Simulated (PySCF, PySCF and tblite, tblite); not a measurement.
# C6H2N2S: telling isomers apart by computed NMR, part 2 of 3

PySCF and tblite. Atoms count from 0. Earlier steps stand in the parts before.

## 10. Averages, isomer C: properties at CAM-B3LYP/pcSseg-1 in benzene

The job: settings as JSON, then the geometry in Å.

```
{"job": {"study": "conf", "smiles": "C#Cc1cc(C#N)ns1", "search": {"seed": 1063, "n_embed": 45, "ff_keep": 10, "window": 2.5, "nmax": 4, "temps": [250, 298.15, 350], "t_ref": 298.15, "order": 0.002}, "level": {"nmr": {"xc": "CAM-B3LYP", "basis": "pcSseg-1", "solvent": "benzene"}}, "kind": "conf"}, "charge": 0, "multiplicity": 1}
C     -3.167369     0.742024     0.005465
C     -2.038718     0.337748    -0.082405
C     -0.737676    -0.154378    -0.198843
C      0.431687     0.379193     0.286399
C      1.520135    -0.452419    -0.064542
C      2.858256    -0.173299     0.289805
N      3.929446     0.090835     0.597829
N      1.214415    -1.532335    -0.758932
S     -0.369949    -1.634142    -1.040965
H     -4.146265     1.108503     0.091897
H      0.511462     1.290942     0.848326
```

The log of the run:

```text
conformer  sym    E(xTB)   E(DFT)   G(298.15 K)  weight  dipole/D
    1     Cs      0.000    0.000    0.000   1.0000    6.055

mean shielding (ppm) by class
class atoms           250 K   298.15 K      350 K
  0 C  0             77.481     77.481     77.481
  1 C  1            110.673    110.673    110.673
  2 C  2             17.452     17.452     17.452
  3 C  3             41.193     41.193     41.193
  4 C  4             37.483     37.483     37.483
  5 C  5             64.102     64.102     64.102
  6 N  6            -42.277    -42.277    -42.277
  7 N  7           -115.457   -115.457   -115.457
  8 S  8             27.593     27.593     27.593
  9 H  9             27.684     27.684     27.684
 10 H  10            23.828     23.828     23.828
```

The search (ETKDG and KDG, MMFF94s, GFN2-xTB) embedded 45 structures, kept 1 distinct ones after the force field and 1 after xTB; 1 was carried on (window 2.5 kcal/mol at the search's own energies). Energies: CAM-B3LYP/pcSseg-1 in benzene with D3(BJ).

Conformer by conformer (298 K):

| no. | group | mirror pair | ΔE xTB | ΔE DFT | ΔG | weight (%) | μ (D) | A, B, C (GHz) |
| --- | --- | --- | --- | --- | --- | --- | --- | --- |
| 1 | Cs | no | 0.00 | 0.00 | 0.00 | 100.0 | 6.05 | 3.58, 0.91, 0.72 |

Energies in kcal/mol. ΔG holds xTB vibrations and rotation, symmetry numbers and mirror pairs.

Shifts against references run at the same level (¹H TMS 31.77, ¹³C TMS 185.5 ppm of shielding), by class of atoms, at 298 K:

| atoms | environment | average |
| --- | --- | --- |
| C2 | substituted aromatic carbon next to the ring sulfur | 168.0 |
| C4 | substituted aromatic carbon next to a ring nitrogen | 148.0 |
| C3 | aromatic CH | 144.3 |
| C5 | nitrile carbon | 121.4 |
| C0 | terminal alkyne carbon | 108.0 |
| C1 | alkyne carbon | 74.8 |
| H10 | hydrogen on an aromatic CH | 7.94 |
| H9 | hydrogen on a terminal alkyne carbon | 4.08 |
| N7 | pyridine-type nitrogen of an azole | -115.5 (σ) |
| N6 | nitrile nitrogen | -42.3 (σ) |
| S8 | aromatic ring sulfur | 28 (σ) |

## 11. GFN2-xTB relaxation, isomer D, conformer 1

The job: settings as JSON, then the geometry in Å.

```
{"job": {"xc": "GFN2-xTB", "basis": "xTB", "kind": "relax"}, "charge": 0, "multiplicity": 1}
C      2.846800    -0.778100    -1.424600
C      1.815700    -0.634800    -0.810200
C      0.619400    -0.480000    -0.057100
C     -0.399200     0.502700    -0.326600
C     -1.426600     0.359800     0.601700
C     -2.615100     1.143100     0.664500
N     -3.571700     1.793300     0.711000
S     -1.045200    -0.917600     1.660400
N      0.412200    -1.308500     0.960500
H      3.739600    -0.906500    -1.964500
H     -0.370500     1.229300    -1.112900
```

The log of the run:

```text
step      E/eV     max force
  0    -621.04354    1.967
  1    -621.10388    2.990
  2    -621.12708    1.625
  3    -621.16380    0.371
  4    -621.16736    0.692
  5    -621.17288    0.650
  6    -621.17625    0.191
  7    -621.17736    0.087
  8    -621.17824    0.154
  9    -621.17877    0.104
 10    -621.17900    0.051
 11    -621.17918    0.053
 12    -621.17943    0.074
 13    -621.17980    0.086
 14    -621.18025    0.075
 15    -621.18070    0.064
 16    -621.18102    0.043
 17    -621.18120    0.034
 18    -621.18120    0.034
 19    -621.18123    0.072
 20    -621.18130    0.022
 21    -621.18132    0.017
 22    -621.18136    0.012
 23    -621.18137    0.018
 24    -621.18139    0.044
 25    -621.18141    0.014
 26    -621.18142    0.015
 27    -621.18143    0.011
 28    -621.18144    0.013
 29    -621.18146    0.012
 30    -621.18148    0.016
 31    -621.18151    0.020
 32    -621.18155    0.023
 33    -621.18161    0.026
 34    -621.18165    0.018
 35    -621.18167    0.012
 36    -621.18167    0.007
 37    -621.18168    0.007
 38    -621.18168    0.007
 39    -621.18169    0.005
 40    -621.18169    0.002
```

Gain 0.138 eV; displacement 0.05 Å root mean square.

## 12. Shieldings, isomer D, conformer 1: CAM-B3LYP/pcSseg-1 in benzene

The job: settings as JSON, then the geometry in Å.

```
{"job": {"xc": "CAM-B3LYP", "basis": "pcSseg-1", "solvent": "benzene", "kind": "nmr", "pop": false}, "charge": 0, "multiplicity": 1}
C      2.814291    -0.758334    -1.424604
C      1.805308    -0.643899    -0.784271
C      0.613558    -0.491162    -0.045729
C     -0.372468     0.485094    -0.328723
C     -1.407914     0.375673     0.567938
C     -2.575480     1.135990     0.648807
N     -3.537787     1.756392     0.721524
S     -1.063141    -0.923415     1.674872
N      0.347164    -1.275647     0.981208
H      3.697024    -0.860373    -1.982475
H     -0.315130     1.202352    -1.126208
```

The log of the run:

```text
coarse grid: 11504 points
cycle   1  E = -737.0491648607  dE =  2.088e+00  |g| = 5.890e-01  |ddm| = 3.950e+00
cycle   2  E = -736.9518548265  dE =  9.731e-02  |g| = 9.335e-01  |ddm| = 1.640e+00
cycle   3  E = -737.1369816678  dE = -1.851e-01  |g| = 1.036e-01  |ddm| = 9.401e-01
cycle   4  E = -737.1390877502  dE = -2.106e-03  |g| = 4.460e-02  |ddm| = 1.384e-01
cycle   5  E = -737.1395355660  dE = -4.478e-04  |g| = 1.194e-02  |ddm| = 6.052e-02
cycle   6  E = -737.1395638927  dE = -2.833e-05  |g| = 6.805e-03  |ddm| = 1.510e-02
cycle   7  E = -737.1395754107  dE = -1.152e-05  |g| = 9.352e-04  |ddm| = 7.155e-03
cycle   8  E = -737.1395759062  dE = -4.956e-07  |g| = 7.005e-04  |ddm| = 2.361e-03
final grid: 111728 points
cycle   9  E = -737.2128478508  dE = -2.040e-05  |g| = 2.094e-03  |ddm| = 2.702e-02
cycle  10  E = -737.2128483160  dE = -4.652e-07  |g| = 1.678e-03  |ddm| = 4.401e-03
cycle  11  E = -737.2128489078  dE = -5.918e-07  |g| = 4.490e-04  |ddm| = 1.574e-03
cycle  12  E = -737.2128489456  dE = -3.780e-08  |g| = 1.760e-04  |ddm| = 4.835e-04
cycle  13  E = -737.2128489514  dE = -5.844e-09  |g| = 7.276e-05  |ddm| = 2.335e-04
cycle  14  E = -737.2128489526  dE = -1.203e-09  |g| = 1.898e-05  |ddm| = 7.694e-05
cycle  15  E = -737.2128489527  dE = -7.822e-11  |g| = 1.022e-05  |ddm| = 3.200e-05
converged SCF energy = -737.2128489527

GIAO shielding tensors (ppm)
atom      isotropic    diamagn.    paramagn.     s11        s22        s33       span
  0 C       94.598     258.583    -163.985     24.714     38.865    220.214    195.500
  1 C      103.677     245.155    -141.479      3.596      6.839    300.595    296.999
  2 C       28.123     255.764    -227.642    -47.930     23.781    108.517    156.447
  3 C       38.118     249.948    -211.830    -50.080     23.787    140.645    190.725
  4 C       32.390     264.257    -231.867    -75.974     37.888    135.257    211.232
  5 C       67.540     256.266    -188.725    -52.146    -47.156    301.924    354.070
  6 N      -68.083     341.972    -410.056   -224.607   -173.840    194.197    418.803
  7 S       41.506    1054.805   -1013.300   -129.180     70.670    183.027    312.206
  8 N     -111.712     326.858    -438.570   -414.668   -146.264    225.795    640.463
  9 H       28.721      32.729      -4.008     24.069     24.825     37.269     13.200
 10 H       23.771      31.090      -7.319     20.980     22.543     27.789      6.809
```

Wall time 24 s (1 thread of Intel Xeon Platinum 8488C, shared host).

In short: HOMO -8.91 eV, LUMO -1.43 eV; dipole 3.07 D.

## 13. The ensemble, isomer D: properties at CAM-B3LYP/pcSseg-1 in benzene

The job: settings as JSON, then the geometry in Å.

```
{"job": {"study": "conf", "smiles": "C#Cc1cc(C#N)sn1", "search": {"seed": 1063, "n_embed": 45, "ff_keep": 10, "window": 2.5, "nmax": 4, "temps": [250, 298.15, 350], "t_ref": 298.15, "order": 0.002}, "level": {"nmr": {"xc": "CAM-B3LYP", "basis": "pcSseg-1", "solvent": "benzene"}}, "kind": "conf"}, "charge": 0, "multiplicity": 1}
C      2.814291    -0.758334    -1.424604
C      1.805308    -0.643899    -0.784271
C      0.613558    -0.491162    -0.045729
C     -0.372468     0.485094    -0.328723
C     -1.407914     0.375673     0.567938
C     -2.575480     1.135990     0.648807
N     -3.537787     1.756392     0.721524
S     -1.063141    -0.923415     1.674872
N      0.347164    -1.275647     0.981208
H      3.697024    -0.860373    -1.982475
H     -0.315130     1.202352    -1.126208
```

The log of the run:

```text
conformer  sym    E(xTB)   E(DFT)   G(298.15 K)  weight  dipole/D
    1     Cs      0.000    0.000    0.000   1.0000    3.070

mean shielding (ppm) by class
class atoms           250 K   298.15 K      350 K
  0 C  0             94.598     94.598     94.598
  1 C  1            103.677    103.677    103.677
  2 C  2             28.123     28.123     28.123
  3 C  3             38.118     38.118     38.118
  4 C  4              32.39      32.39      32.39
  5 C  5              67.54      67.54      67.54
  6 N  6            -68.083    -68.083    -68.083
  7 S  7             41.506     41.506     41.506
  8 N  8           -111.712   -111.712   -111.712
  9 H  9             28.721     28.721     28.721
 10 H  10            23.771     23.771     23.771
```

The search (ETKDG and KDG, MMFF94s, GFN2-xTB) embedded 45 structures, kept 1 distinct ones after the force field and 1 after xTB; 1 was carried on (window 2.5 kcal/mol at the search's own energies). Energies: CAM-B3LYP/pcSseg-1 in benzene with D3(BJ).

The conformers at 298 K:

| no. | group | mirror pair | ΔE xTB | ΔE DFT | ΔG | weight (%) | μ (D) | A, B, C (GHz) |
| --- | --- | --- | --- | --- | --- | --- | --- | --- |
| 1 | Cs | no | 0.00 | 0.00 | 0.00 | 100.0 | 3.07 | 3.59, 0.91, 0.72 |

Energies in kcal/mol. ΔG holds xTB vibrations and rotation, symmetry numbers and mirror pairs.

Shifts against references run at the same level (¹H TMS 31.77, ¹³C TMS 185.5 ppm of shielding), by class of atoms, at 298 K:

| atoms | environment | average |
| --- | --- | --- |
| C2 | substituted aromatic carbon next to a ring nitrogen | 157.4 |
| C4 | substituted aromatic carbon next to the ring sulfur | 153.1 |
| C3 | aromatic CH | 147.4 |
| C5 | nitrile carbon | 118.0 |
| C0 | terminal alkyne carbon | 90.9 |
| C1 | alkyne carbon | 81.8 |
| H10 | hydrogen on an aromatic CH | 8.00 |
| H9 | hydrogen on a terminal alkyne carbon | 3.05 |
| N8 | pyridine-type nitrogen of an azole | -111.7 (σ) |
| N6 | nitrile nitrogen | -68.1 (σ) |
| S7 | aromatic ring sulfur | 42 (σ) |

## 14. GFN2-xTB relaxation, isomer E, conformer 1

The job: settings as JSON, then the geometry in Å.

```
{"job": {"xc": "GFN2-xTB", "basis": "xTB", "kind": "relax"}, "charge": 0, "multiplicity": 1}
C     -2.080400    -1.009300    -1.167900
C     -1.059100    -0.699600    -0.648600
C      0.184800    -0.341800    -0.006300
C      1.200500    -1.224900     0.205700
S      2.487200    -0.408600     0.991300
N      1.736600     1.074100     1.026700
C      0.535000     0.961000     0.468600
C     -0.278900     2.139800     0.413900
N     -0.964600     3.069100     0.346800
H     -3.013700    -1.270300    -1.630800
H      1.258000    -2.287000    -0.025500
```

The log of the run:

```text
step      E/eV     max force
  0    -621.00760    2.596
  1    -620.91065    5.842
  2    -621.10711    0.890
  3    -621.10052    2.195
  4    -621.12573    0.457
  5    -621.13076    0.304
  6    -621.13407    0.132
  7    -621.13539    0.081
  8    -621.13568    0.066
  9    -621.13633    0.053
 10    -621.13653    0.057
 11    -621.13673    0.058
 12    -621.13696    0.057
 13    -621.13737    0.081
 14    -621.13788    0.094
 15    -621.13843    0.072
 16    -621.13894    0.059
 17    -621.13940    0.059
 18    -621.13979    0.073
 19    -621.14009    0.065
 20    -621.14029    0.040
 21    -621.14029    0.040
 22    -621.14039    0.038
 23    -621.14065    0.038
 24    -621.14068    0.096
 25    -621.14079    0.039
 26    -621.14103    0.054
 27    -621.14111    0.069
 28    -621.14115    0.085
 29    -621.14125    0.035
 30    -621.14137    0.053
 31    -621.14149    0.067
 32    -621.14158    0.046
 33    -621.14166    0.026
 34    -621.14175    0.046
 35    -621.14185    0.060
 36    -621.14192    0.038
 37    -621.14196    0.016
 38    -621.14199    0.024
 39    -621.14202    0.033
 40    -621.14205    0.026
 41    -621.14208    0.020
 42    -621.14212    0.023
 43    -621.14219    0.055
 44    -621.14229    0.076
 45    -621.14239    0.063
 46    -621.14245    0.025
 47    -621.14248    0.014
 48    -621.14249    0.019
 49    -621.14250    0.016
 50    -621.14251    0.006
 51    -621.14251    0.004
 52    -621.14251    0.007
 53    -621.14251    0.007
 54    -621.14251    0.002
```

Relaxing gained 0.135 eV and moved the atoms by 0.08 Å on average (rms).

## 15. Shieldings, isomer E, conformer 1: CAM-B3LYP/pcSseg-1 in benzene

The job: settings as JSON, then the geometry in Å.

```
{"job": {"xc": "CAM-B3LYP", "basis": "pcSseg-1", "solvent": "benzene", "kind": "nmr", "pop": false}, "charge": 0, "multiplicity": 1}
C     -2.089299    -0.925117    -1.148368
C     -1.036817    -0.678436    -0.626323
C      0.186931    -0.360436    -0.011505
C      1.228545    -1.221516     0.227846
S      2.509514    -0.384946     0.997997
N      1.732639     1.034738     1.014435
C      0.540363     0.941939     0.469832
C     -0.314198     2.059833     0.377134
N     -1.036488     2.944206     0.284090
H     -3.008015    -1.143044    -1.604804
H      1.292249    -2.264552    -0.006298
```

The log of the run:

```text
coarse grid: 11504 points
cycle   1  E = -737.0535948086  dE =  2.089e+00  |g| = 5.750e-01  |ddm| = 3.926e+00
cycle   2  E = -736.9700494962  dE =  8.355e-02  |g| = 8.917e-01  |ddm| = 1.460e+00
cycle   3  E = -737.1377002949  dE = -1.677e-01  |g| = 1.072e-01  |ddm| = 8.080e-01
cycle   4  E = -737.1398622716  dE = -2.162e-03  |g| = 5.201e-02  |ddm| = 1.484e-01
cycle   5  E = -737.1404574114  dE = -5.951e-04  |g| = 1.654e-02  |ddm| = 6.578e-02
cycle   6  E = -737.1405151542  dE = -5.774e-05  |g| = 5.067e-03  |ddm| = 1.928e-02
cycle   7  E = -737.1405226492  dE = -7.495e-06  |g| = 1.221e-03  |ddm| = 7.077e-03
final grid: 111728 points
cycle   8  E = -737.2135902479  dE = -2.099e-05  |g| = 2.457e-03  |ddm| = 2.727e-02
cycle   9  E = -737.2135902781  dE = -3.012e-08  |g| = 2.521e-03  |ddm| = 5.443e-03
cycle  10  E = -737.2135917729  dE = -1.495e-06  |g| = 6.396e-04  |ddm| = 2.990e-03
cycle  11  E = -737.2135918565  dE = -8.351e-08  |g| = 1.944e-04  |ddm| = 6.447e-04
cycle  12  E = -737.2135918657  dE = -9.230e-09  |g| = 7.226e-05  |ddm| = 2.852e-04
cycle  13  E = -737.2135918672  dE = -1.562e-09  |g| = 2.458e-05  |ddm| = 9.885e-05
cycle  14  E = -737.2135918675  dE = -2.049e-10  |g| = 1.328e-05  |ddm| = 3.596e-05
converged SCF energy = -737.2135918675

GIAO shielding tensors (ppm)
atom      isotropic    diamagn.    paramagn.     s11        s22        s33       span
  0 C       87.259     261.110    -173.851     17.218     39.072    205.487    188.269
  1 C      108.668     246.824    -138.156      9.145     10.826    306.033    296.888
  2 C       52.354     258.075    -205.721    -25.343     41.426    140.979    166.322
  3 C       11.791     251.981    -240.190    -91.423     -7.793    134.588    226.011
  4 S       72.860    1055.208    -982.349    -97.474    110.058    205.995    303.468
  5 N     -109.202     326.558    -435.760   -409.416   -157.423    239.234    648.650
  6 C       33.563     251.128    -217.565    -55.522     48.984    107.226    162.748
  7 C       65.093     258.709    -193.616    -53.595    -43.696    292.570    346.165
  8 N      -48.030     342.393    -390.423   -217.074   -177.039    250.023    467.097
  9 H       28.365      34.005      -5.640     23.883     24.833     36.378     12.496
 10 H       22.792      30.342      -7.550     21.330     21.563     25.483      4.153
```

Run time: 24 s. Hardware: 1 thread of Intel Xeon Platinum 8488C, shared host.

In short: HOMO -8.85 eV, LUMO -1.00 eV; dipole 5.94 D.

## 16. Averages, isomer E: properties at CAM-B3LYP/pcSseg-1 in benzene

The job: settings as JSON, then the geometry in Å.

```
{"job": {"study": "conf", "smiles": "C#Cc1csnc1C#N", "search": {"seed": 1063, "n_embed": 45, "ff_keep": 10, "window": 2.5, "nmax": 4, "temps": [250, 298.15, 350], "t_ref": 298.15, "order": 0.002}, "level": {"nmr": {"xc": "CAM-B3LYP", "basis": "pcSseg-1", "solvent": "benzene"}}, "kind": "conf"}, "charge": 0, "multiplicity": 1}
C     -2.089299    -0.925117    -1.148368
C     -1.036817    -0.678436    -0.626323
C      0.186931    -0.360436    -0.011505
C      1.228545    -1.221516     0.227846
S      2.509514    -0.384946     0.997997
N      1.732639     1.034738     1.014435
C      0.540363     0.941939     0.469832
C     -0.314198     2.059833     0.377134
N     -1.036488     2.944206     0.284090
H     -3.008015    -1.143044    -1.604804
H      1.292249    -2.264552    -0.006298
```

The log of the run:

```text
conformer  sym    E(xTB)   E(DFT)   G(298.15 K)  weight  dipole/D
    1     Cs      0.000    0.000    0.000   1.0000    5.938

mean shielding (ppm) by class
class atoms           250 K   298.15 K      350 K
  0 C  0             87.259     87.259     87.259
  1 C  1            108.668    108.668    108.668
  2 C  2             52.354     52.354     52.354
  3 C  3             11.791     11.791     11.791
  4 S  4              72.86      72.86      72.86
  5 N  5           -109.202   -109.202   -109.202
  6 C  6             33.563     33.563     33.563
  7 C  7             65.093     65.093     65.093
  8 N  8             -48.03     -48.03     -48.03
  9 H  9             28.365     28.365     28.365
 10 H  10            22.792     22.792     22.792
```

The search (ETKDG and KDG, MMFF94s, GFN2-xTB) embedded 45 structures, kept 1 distinct ones after the force field and 1 after xTB; 1 was carried on (window 2.5 kcal/mol at the search's own energies). Energies: CAM-B3LYP/pcSseg-1 in benzene with D3(BJ).

The conformers at 298 K:

| no. | group | mirror pair | ΔE xTB | ΔE DFT | ΔG | weight (%) | μ (D) | A, B, C (GHz) |
| --- | --- | --- | --- | --- | --- | --- | --- | --- |
| 1 | Cs | no | 0.00 | 0.00 | 0.00 | 100.0 | 5.94 | 2.15, 1.32, 0.82 |

Energies in kcal/mol. ΔG holds xTB vibrations and rotation, symmetry numbers and mirror pairs.

Shifts against references run at the same level (¹H TMS 31.77, ¹³C TMS 185.5 ppm of shielding), by class of atoms, at 298 K:

| atoms | environment | average |
| --- | --- | --- |
| C3 | aromatic CH next to the ring sulfur | 173.7 |
| C6 | substituted aromatic carbon next to a ring nitrogen | 151.9 |
| C2 | substituted aromatic carbon | 133.1 |
| C7 | nitrile carbon | 120.4 |
| C0 | terminal alkyne carbon | 98.2 |
| C1 | alkyne carbon | 76.8 |
| H10 | hydrogen on an aromatic CH next to the ring sulfur | 8.98 |
| H9 | hydrogen on a terminal alkyne carbon | 3.40 |
| S4 | aromatic ring sulfur | 73 (σ) |
| N5 | pyridine-type nitrogen of an azole | -109.2 (σ) |
| N8 | nitrile nitrogen | -48.0 (σ) |

(Continued in part 3 of 3.)
